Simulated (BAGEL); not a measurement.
# FCI/STO-3G (density fitting with qzvpp-jkfit) run of GeH2Cl (SMILES [Cl][GeH2])

What is the energy change on altering one bond length of GeH2Cl at FCI/STO-3G (density fitting with qzvpp-jkfit)? 

The results are computed with BAGEL 1.2.2.

2 further runs of the same task are left out: 2 that didn't finish.

## Step 1: The molecule

GeH2Cl has 4 atoms, charge 0, and is taken as a doublet. SMILES: `[Cl][GeH2]`. The shape is that of a PBE0-D4/def2-TZVP optimisation.

Bond lengths: Cl1–Ge2 2.156 Å, Ge2–H3 1.546 Å, Ge2–H4 1.546 Å. Angles: Cl1–Ge2–H3 106.8°, Cl1–Ge2–H4 106.8°, H3–Ge2–H4 112.3°.

## Step 2: The energy at FCI/STO-3G (density fitting with qzvpp-jkfit)

The input, input.json:

```json
{ "bagel": [

{
  "title": "molecule",
  "basis": "sto-3g",
  "df_basis": "qzvpp-jkfit",
  "angstrom": true,
  "geometry": [
    { "atom": "Cl", "xyz": [   -1.562900,    0.305200,    0.993500 ] },
    { "atom": "Ge", "xyz": [    0.106700,   -0.451100,   -0.141600 ] },
    { "atom": "H", "xyz": [    0.072700,    0.259600,   -1.514200 ] },
    { "atom": "H", "xyz": [    1.383400,   -0.113700,    0.662300 ] }
  ]
},
{ "title": "hf", "charge": 1 },
{ "title": "fci", "nstate": 1, "ncore": 14, "nspin": 1 }

]}
```

Started as:

```console
$ BAGEL_NUM_THREADS=1 BAGEL input.json > input.out
```

The log of the run:

```text
* using 1 threads per process

  ===============================================================
  ===============================================================

  *** Geometry ***

  { "atom" : "Cl", "xyz" : [     -2.953453,      0.576744,      1.877443 ] },
  { "atom" : "Ge", "xyz" : [      0.201634,     -0.852455,     -0.267585 ] },
  { "atom" : "H", "xyz" : [      0.137383,      0.490573,     -2.861423 ] },
  { "atom" : "H", "xyz" : [      2.614247,     -0.214862,      1.251566 ] },

  Number of auxiliary basis functions:      430

  Since a DF basis is specified, we compute 2- and 3-index integrals:
    o Being stored without compression. Storage requirement is 0.003 GB

  Number of basis functions:       29
  Number of electrons      :       51

    * METHOD: MOLECULE                             0.12

  *** RHF ***

  === Nuclear Repulsion ===
   161.6472762639

      * DIIS with orbital gradients will be used.

  === RHF iteration (sto-3g) ===
      0      -2507.17485131          0.01145522           0.02
      1      -2507.24350568          0.00281212           0.02
      2      -2507.24688382          0.00073999           0.02
      3      -2507.24731651          0.00020267           0.02
      4      -2507.24735328          0.00007506           0.02
      5      -2507.24735885          0.00001277           0.02
      6      -2507.24735898          0.00000376           0.02
      7      -2507.24735899          0.00000114           0.02
      8      -2507.24735899          0.00000026           0.02
      9      -2507.24735899          0.00000007           0.02
     10      -2507.24735899          0.00000002           0.02
     11      -2507.24735899          0.00000001           0.02
    * SCF iteration converged.

    * Permanent dipole moment:
           (   -1.348636,     1.053362,     0.992784) a.u.

    * METHOD: HF                                   0.30

  ---------------------------
        FCI calculation
  ---------------------------

  Performs exactly the same way as Knowles & Handy 1984 CPL

  o alpha-beta strings
      length:          1820
  o size of the space
      determinant space:  621075
      spin-adapted space: 305760

  o single displacement lists (alpha)
      length:         21840
  o single displacement lists (beta)
      length:         75075

     guess   0:   closed 11111111111....      open ...........1...

  === FCI iteration ===

      0  0     -2507.48608964     3.61e-04      1.58
      1  0     -2507.54536684     1.65e-04      1.59
      2  0     -2507.55524409     6.38e-05      1.61
      3  0     -2507.55650410     2.43e-05      1.60
      4  0     -2507.55667508     9.55e-06      1.66
      5  0     -2507.55669911     3.66e-06      1.63
      6  0     -2507.55670243     1.41e-06      1.64
      7  0     -2507.55670293     5.70e-07      1.64
      8  0     -2507.55670302     2.60e-07      1.64
      9  0     -2507.55670304     1.12e-07      1.64
     10  0     -2507.55670304     4.47e-08      1.62
     11  0     -2507.55670304     1.81e-08      1.62
     12  0     -2507.55670304     6.35e-09      1.62
     13  0     -2507.55670304     2.31e-09      1.60
     14  0     -2507.55670304     8.13e-10      1.64
     15  0     -2507.55670304     3.03e-10      1.64
     16  0     -2507.55670304     1.19e-10      1.66
     17  0 *   -2507.55670304     4.45e-11      1.51

     * ci vector, state   0, <S^2> = 0.7500
       22222222222a...    -0.9643981990
       222222a22222...     0.0878496278
       222222222a22...    -0.0821564443
       22222222.22a2..    -0.0602180734
       22222222a22ab..     0.0516260149
       2222222a222a..b     0.0514172243

    * METHOD: FCI                                 29.57

  ===============================================================
```

Wall time 30 s (1 thread of Arm Neoverse V1, shared host); peak memory 1.4 GiB.

## Step 3: The distorted shape, same level

The input, input.json:

```json
{ "bagel" : [

{
  "title" : "molecule",
  "basis" : "sto-3g",
  "df_basis" : "qzvpp-jkfit",
  "angstrom" : "true",
  "geometry" : [
    { "atom" : "Cl", "xyz" : [      -2.898609,       0.910253,       1.901600 ] },
    { "atom" : "Ge", "xyz" : [       0.106700,      -0.451100,      -0.141600 ] },
    { "atom" : "H", "xyz" : [       0.072700,       0.259600,      -1.514200 ] },
    { "atom" : "H", "xyz" : [       1.383400,      -0.113700,       0.662300 ] }
  ]
},

{
  "title" : "hf",
  "charge" : 1
},

{
  "title" : "fci",
  "nstate" : 1,
  "ncore" : 14,
  "nspin" : 1
}

]}
```

Started as:

```console
$ BAGEL_NUM_THREADS=1 BAGEL input.json > input.out
```

The log of the run:

```text
* using 1 threads per process

  ===============================================================
  ===============================================================

  *** Geometry ***

  { "atom" : "Cl", "xyz" : [     -5.477577,      1.720129,      3.593503 ] },
  { "atom" : "Ge", "xyz" : [      0.201634,     -0.852455,     -0.267585 ] },
  { "atom" : "H", "xyz" : [      0.137383,      0.490573,     -2.861423 ] },
  { "atom" : "H", "xyz" : [      2.614247,     -0.214862,      1.251566 ] },

  Number of auxiliary basis functions:      430

  Since a DF basis is specified, we compute 2- and 3-index integrals:
    o Being stored without compression. Storage requirement is 0.003 GB

  Number of basis functions:       29
  Number of electrons      :       51

    * METHOD: MOLECULE                             0.12

  *** RHF ***

  === Nuclear Repulsion ===
   100.2264938955

      * DIIS with orbital gradients will be used.

  === RHF iteration (sto-3g) ===
      0      -2506.76549127          0.00790246           0.02
      1      -2504.40013456          0.01562628           0.02
      2      -2506.77837777          0.00593549           0.02
[... 59 lines of this table left out ...]
     62      -2507.00899105          0.00000001           0.02
    * SCF iteration converged.

    * Permanent dipole moment:
           (   -1.498147,     0.763924,     1.033184) a.u.

    * METHOD: HF                                   1.20

  ---------------------------
        FCI calculation
  ---------------------------

  Performs exactly the same way as Knowles & Handy 1984 CPL

  o alpha-beta strings
      length:          1820
  o size of the space
      determinant space:  621075
      spin-adapted space: 305760

  o single displacement lists (alpha)
      length:         21840
  o single displacement lists (beta)
      length:         75075

     guess   0:   closed 111111111.11...      open .........1.....

[... 74 lines left out ...]
     52  0     -2507.40763051     6.74e-09      1.86
    ** throwing out 1 trial vectors **
     53  0     -2507.40763051     4.42e-09      1.89
    ** throwing out 1 trial vectors **
     54  0     -2507.40763051     3.13e-09      1.91
    ** throwing out 1 trial vectors **
     55  0     -2507.40763051     2.50e-09      2.00
    ** throwing out 1 trial vectors **
     56  0     -2507.40763051     1.99e-09      1.96
    ** throwing out 1 trial vectors **
     57  0     -2507.40763051     1.37e-09      1.94
    ** throwing out 1 trial vectors **
     58  0     -2507.40763051     8.30e-10      1.96
    ** throwing out 1 trial vectors **
     59  0     -2507.40763051     5.52e-10      1.92
    ** throwing out 1 trial vectors **
     60  0     -2507.40763051     3.37e-10      2.00
    ** throwing out 1 trial vectors **
     61  0     -2507.40763051     2.03e-10      1.95
    ** throwing out 1 trial vectors **
     62  0     -2507.40763051     1.11e-10      1.89
    ** throwing out 1 trial vectors **
     63  0 *   -2507.40763051     6.49e-11      1.42

     * ci vector, state   0, <S^2> = 0.7500
       22222222222a...    -0.7042927307
       2222222222a2...    -0.5186844384
       22222222a222...    -0.3718887690
       2222222222.2a..     0.1051057299
       2222222222.a2..    -0.0894252788
       2222222222a.2..     0.0775550043
       22222222222.a..    -0.0689750518
       2222222222baa..     0.0649443510
       2222222222aba..     0.0554343135
       22222222a2a2b..     0.0540225343
       222222b222aa2..     0.0511905000

    * METHOD: FCI                                111.58

  ===============================================================
```

Run time: 1.9 min. Hardware: 1 thread of Arm Neoverse V1, shared host; peak memory 1.4 GiB.

## Step 4: What came out

Level: FCI/STO-3G (density fitting with qzvpp-jkfit), 14 core orbitals frozen.

| quantity | value |
| --- | --- |
| first shape: total energy | -2507.55670 Eh |
| distorted shape: total energy | -2507.40763 Eh |
| energy change with the Cl1–Ge2 bond stretched from 2.156 to 3.881 Å | 4.056 eV |

**Reading.** With the Cl1–Ge2 bond stretched from 2.156 to 3.881 Å the energy rises by 4.06 eV (391 kJ/mol). The first shape isn't relaxed at this level, so the change isn't measured from a minimum. The minimal basis adds a large error of its own.
